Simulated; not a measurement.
**The Ti atom under BLYP: a free atom in a box**

What energy and moment does a lone titanium atom take? It is solved at Γ with spin polarisation and no symmetry, from 0 unpaired electrons. The moment is free to change.

Program: an electronic-structure code. Level of theory: DFT BLYP, plane waves (420 eV) with PAW, scalar-relativistic; the PAW data stem from PBE, with regenerated cores. These are calculated values, not measurements.

### 1 The system in its box

Periodic box: 14.0 × 14.4 × 14.8 Å.

As a file:

```xyz
1
Lattice="14.0000 0.0000 0.0000 0.0000 14.4000 0.0000 0.0000 0.0000 14.8000" Properties=species:S:1:pos:R:3 pbc="T T T"
Ti    7.0000    7.2000    7.4000
```

### 2 Start with 0 unpaired electrons

The input, input.yaml:

```yaml
crystal:
  lattice:
    - [14.0, 0.0, 0.0]
    - [0.0, 14.4, 0.0]
    - [0.0, 0.0, 14.8]
  atoms:
    - { symbol: Ti, position: [0.5, 0.5, 0.5], spin: 0.01 }
  symmetry: { detect: false, time_reversal: true }
hamiltonian:
  xc: blyp
  pseudopotentials:
    kind: paw
    paw:
      Ti: "pseudopotentials/Ti.paw"
basis:
  ecutwfc: 420
  fft_grid_basis: typed
kpoints:
  mp_grid: { grid: [1, 1, 1], shift: [0, 0, 0] }
magnetization:
  spin_polarized: true
scf:
  occupations: { method: fermi_dirac, width: 0.01 }
```

Launch:

```sh
$ dft run input.yaml --threads 4 --pin off --max-ram 8192MiB --backend cpu --events-out ev --progress --plain --runs-dir out
```

What it wrote, cut to the lines that bear on the results:

```text
Warning: RAYON_NUM_THREADS=4 ignored (pool sized by the plan → 4); use --threads N
[...]
Pseudopotentials: kind: paw
Pseudopotential: Ti, paw, valence charge 12, recommended cutoff 420 eV (normal), <dir>
Functional definition: BLYP
[...]
Crystal: 1 atoms, lattice volume = 2983.680 Å³
Basis set: ecut = 420 eV, 58327 PW (Γ), exchange–correlation on 192×200×200 points (8 copies of the dense FFT grid, shifted against one another)
Bands: 11, of which v1, the nominal top of the filled ones, is band 6 counted from 1 (5 counted from 0)
Symmetry: 1 space group operations
k-points: 1
[...]
Starting moments: Σ|m| = 0.01 μB on 1 of 1 site
[...]
SCF iter   1: F=—  HF=-2501.488836 eV  |F-HF|=—  |Δ(HF+E_count)|=         —  Δρ=8.72e-3 (↑8.72e-3 ↓8.39e-3)  dr2=7.25e-3  dr2_m=2.00e0  M=2.057 μB ∫|m|=2.061 μB  β_m=0.30  ethr=5.92e-5  ⟨swp⟩=2.0  Hψ=186  notcnv=0
[...]
spin=Collinear: Resta preconditioning applied to the charge; magnetization (m = ρ↑ − ρ↓) channel mixes plain (no charge-response kernel on spin).
[...]
SCF iter  26: F=-2501.553843 eV  HF=-2501.553843 eV  |F-HF|=8.32e-11  |Δ(HF+E_count)|=  3.64e-11  Δρ=5.49e-8 (↑5.49e-8 ↓1.16e-8)  dr2=1.14e-10  dr2_m=2.21e-11  M=2.236 μB ∫|m|=2.252 μB  ethr=9.63e-12  ⟨swp⟩=1.0  Hψ=52  notcnv=0
[...]
iteration 26: the least curvature of the free energy that was read at this close is 0.001 (0.060 in the run's own bands): near zero (its residual is 0.004), and the free energy falls along no way that was tried (none was if the reading's last walks met no value under 0.05)
SCF converged after 26 iterations
an eigenvalue changed by more than its tolerance at an iteration that met the thresholds in force, so the SCF went on 2 times, its first undamped step at iteration 25: the last check found none over its tolerance
Magnetization: 2.2357 μB (7.1178 up, 4.8822 down)
Absolute magnetization: 2.2498 μB (∫|ρ↑−ρ↓|, with the PAW one-centre terms)
Spin contamination: 0.0031 ħ² per cell (⟨S²⟩ above its minimum at these occupations)
Per-site moments (μB) at R_I (Å): [(2.2357414313330053, 5.775)]
Free energy (F): -2501.553843 eV
[...]
E sigma→0 (E₀):  -2501.550217 eV
Entropy (-TS):   -0.007252 eV (-7.252 meV/atom)
Fermi energy:    -3.764242 eV
[...]
--- Band table (eV) ---
  k-point 0 ↑: bands = ["-62.1229", "-38.4509", "-38.4351", "-38.4351", "-4.5584", "-4.5584", "-4.2458", "-3.7441", "-3.5878", "-3.5878", "-1.2246"]
[...]
```

Wall time 62 s (4 threads of Intel Xeon Platinum 8559C (Emerald Rapids), shared host); peak memory 1.8 GiB.

### 3 Results

```
           quantity                         value
start 0: end moment                       2.24 μB
 gap between levels  none (levels filled in part)
          above hcp                  4.34 eV/atom
```

Started at 0 μB, the atom ends with 2.24 μB. A moment that is no whole number means that levels at the Fermi energy are filled in part. It lies 4.34 eV above the element's usual form at the same level (hcp, from a run of its own). If this is the atom's lowest state, that is the cohesive energy, without zero-point motion.
